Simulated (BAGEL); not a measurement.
**[C2CuO2]+ ([Cu(CO)2]+) at HF/3-21G (density fitting with qzvpp-jkfit)**

Aim: the energy change on altering one bond length of [C2CuO2]+ ([Cu(CO)2]+) at HF/3-21G (density fitting with qzvpp-jkfit), from 2 runs. 

Program for the calculation: BAGEL 1.2.2.

12 further runs of the same task are left out: 10 that didn't finish, 2 set aside as unsound or not needed.

### Step 1. Starting point

The species is [C2CuO2]+ (5 atoms), meant as a singlet with charge +1. As SMILES, `[O+]#[C-]->[Cu+]<-[C-]#[O+]`. Geometry: a GFN2-xTB relaxation, a rough one for these elements and not checked as a minimum.

Bond lengths: Cu1–C2 1.931 Å, C2–O3 1.111 Å, Cu1–C4 1.929 Å, C4–O5 1.112 Å. Angles: Cu1–C2–O3 179.5°, C2–Cu1–C4 179.3°, Cu1–C4–O5 179.7°.

### Step 2. A single-point energy at HF/3-21G (density fitting with qzvpp-jkfit)

Input file input.json:

```json
{ "bagel" : [

{
  "title" : "molecule",
  "basis" : "3-21g.json",
  "df_basis" : "qzvpp-jkfit",
  "angstrom" : "true",
  "geometry" : [
    { "atom" : "Cu", "xyz" : [    0.003420,    0.013350,   -0.001180 ] },
    { "atom" : "C", "xyz" : [    0.005270,    0.010890,    1.930270 ] },
    { "atom" : "O", "xyz" : [   -0.002280,    0.010930,    3.041690 ] },
    { "atom" : "C", "xyz" : [   -0.000620,   -0.008360,   -1.929680 ] },
    { "atom" : "O", "xyz" : [   -0.005800,   -0.026810,   -3.041090 ] }
  ]
},
{ "title" : "hf", "charge" : 1 },
{ "title" : "print", "file" : "orbitals.molden", "orbitals" : "true" }

]}
```

The basis set 3-21G is read from a file made from the Basis Set Exchange's data (not shown).

Started as:

```bash
$ BAGEL_NUM_THREADS=1 BAGEL input.json > input.out
```

Log:

```text
* using 1 threads per process

  ===============================================================
  ===============================================================

  *** Geometry ***

  { "atom" : "Cu", "xyz" : [      0.006463,      0.025228,     -0.002230 ] },
  { "atom" : "C", "xyz" : [      0.009959,      0.020579,      3.647682 ] },
  { "atom" : "O", "xyz" : [     -0.004309,      0.020655,      5.747961 ] },
  { "atom" : "C", "xyz" : [     -0.001172,     -0.015798,     -3.646567 ] },
  { "atom" : "O", "xyz" : [     -0.010960,     -0.050664,     -5.746827 ] },

  Number of auxiliary basis functions:      568

  Since a DF basis is specified, we compute 2- and 3-index integrals:
    o Being stored without compression. Storage requirement is 0.018 GB

  Number of basis functions:       63
  Number of electrons      :       57

    * METHOD: MOLECULE                             0.27

  *** RHF ***

  === Nuclear Repulsion ===
   242.5689493781

      * DIIS with orbital gradients will be used.

  === RHF iteration (3-21g.json) ===
      0      -1854.32414552          0.03902768           0.09
      1      -1854.23164563          0.04834175           0.08
      2      -1854.72437173          0.00718593           0.08
      3      -1854.73818765          0.00265007           0.08
      4      -1854.74146433          0.00091343           0.08
      5      -1854.74285412          0.00036120           0.08
      6      -1854.74319220          0.00012546           0.08
      7      -1854.74320499          0.00003414           0.08
      8      -1854.74320556          0.00000710           0.08
      9      -1854.74320557          0.00000301           0.08
     10      -1854.74320558          0.00000133           0.08
     11      -1854.74320558          0.00000017           0.08
     12      -1854.74320558          0.00000011           0.08
     13      -1854.74320558          0.00000005           0.08
     14      -1854.74320558          0.00000001           0.08
    * SCF iteration converged.

    * Permanent dipole moment:
           (   -0.004869,    -0.012573,    -0.002121) a.u.

    * METHOD: HF                                   1.45

    * METHOD: PRINT                                0.01

  ===============================================================
```

Wall time 1.9 s (1 thread of Arm Neoverse V1, shared host); peak memory 0.11 GiB.

### Step 3. The distorted shape, same level

Input file input.json:

```json
{ "bagel": [

{
  "title": "molecule",
  "basis": "3-21g.json",
  "df_basis": "qzvpp-jkfit",
  "angstrom": true,
  "geometry": [
    { "atom": "Cu", "xyz": [    0.008268,    0.039402,    2.313042 ] },
    { "atom": "C", "xyz": [    0.010118,    0.036942,    4.244492 ] },
    { "atom": "O", "xyz": [    0.002568,    0.036982,    5.355912 ] },
    { "atom": "C", "xyz": [   -0.000620,   -0.008360,   -1.929680 ] },
    { "atom": "O", "xyz": [   -0.005800,   -0.026810,   -3.041090 ] }
  ]
},
{ "title": "hf", "charge": 1 },
{ "title": "print", "file": "orbitals.molden", "orbitals": true }

]}
```

The basis set 3-21G is read from a file made from the Basis Set Exchange's data (not shown).

Started as:

```bash
$ BAGEL_NUM_THREADS=1 BAGEL input.json > input.out
```

Log:

```text
* using 1 threads per process

  ===============================================================
  ===============================================================

  *** Geometry ***

  { "atom" : "Cu", "xyz" : [      0.015624,      0.074459,      4.371016 ] },
  { "atom" : "C", "xyz" : [      0.019120,      0.069810,      8.020927 ] },
  { "atom" : "O", "xyz" : [      0.004853,      0.069886,     10.121207 ] },
  { "atom" : "C", "xyz" : [     -0.001172,     -0.015798,     -3.646567 ] },
  { "atom" : "O", "xyz" : [     -0.010960,     -0.050664,     -5.746827 ] },

  Number of auxiliary basis functions:      568

  Since a DF basis is specified, we compute 2- and 3-index integrals:
    o Being stored without compression. Storage requirement is 0.018 GB

  Number of basis functions:       63
  Number of electrons      :       57

    * METHOD: MOLECULE                             0.27

  *** RHF ***

  === Nuclear Repulsion ===
   192.4432073653

      * DIIS with orbital gradients will be used.

  === RHF iteration (3-21g.json) ===
      0      -1854.26034993          0.04022994           0.09
      1      -1854.15040430          0.04894939           0.08
      2      -1854.66161382          0.00677681           0.08
      3      -1854.67348661          0.00314920           0.08
      4      -1854.67730079          0.00087926           0.08
      5      -1854.67884118          0.00055985           0.08
      6      -1854.67945702          0.00047299           0.08
      7      -1854.68001232          0.00035099           0.08
      8      -1854.68025682          0.00018475           0.08
      9      -1854.68034988          0.00007981           0.08
     10      -1854.68035922          0.00005360           0.08
     11      -1854.68036209          0.00001863           0.08
     12      -1854.68036250          0.00001242           0.08
     13      -1854.68036255          0.00000674           0.08
     14      -1854.68036262          0.00000321           0.08
     15      -1854.68036264          0.00000200           0.08
     16      -1854.68036264          0.00000124           0.08
     17      -1854.68036264          0.00000081           0.08
     18      -1854.68036264          0.00000029           0.08
     19      -1854.68036264          0.00000019           0.08
     20      -1854.68036264          0.00000007           0.08
     21      -1854.68036264          0.00000003           0.08
     22      -1854.68036264          0.00000002           0.08
     23      -1854.68036264          0.00000001           0.08
     24      -1854.68036264          0.00000001           0.08
    * SCF iteration converged.

    * Permanent dipole moment:
           (   -0.007266,    -0.027012,    -1.134101) a.u.

    * METHOD: HF                                   2.28

    * METHOD: PRINT                                0.01

  ===============================================================
```

Wall time 2.7 s (1 thread of Arm Neoverse V1, shared host); peak memory 0.11 GiB.

### Step 4. Results

Level: HF/3-21G (density fitting with qzvpp-jkfit).

| quantity | value |
| --- | --- |
| first shape: total energy | -1854.74321 Eh |
| first shape: HOMO energy | -15.66 eV |
| first shape: LUMO energy | -4.23 eV |
| first shape: HOMO–LUMO gap | 11.43 eV |
| distorted shape: total energy | -1854.68036 Eh |
| distorted shape: HOMO energy | -15.53 eV |
| distorted shape: LUMO energy | -4.37 eV |
| distorted shape: HOMO–LUMO gap | 11.16 eV |
| energy change with the Cu1–C4 bond stretched from 1.929 to 4.243 Å | 1.710 eV |

With the Cu1–C4 bond stretched from 1.929 to 4.243 Å the energy rises by 1.71 eV (39 kcal/mol). The first shape isn't relaxed at this level, so the change isn't measured from a minimum.
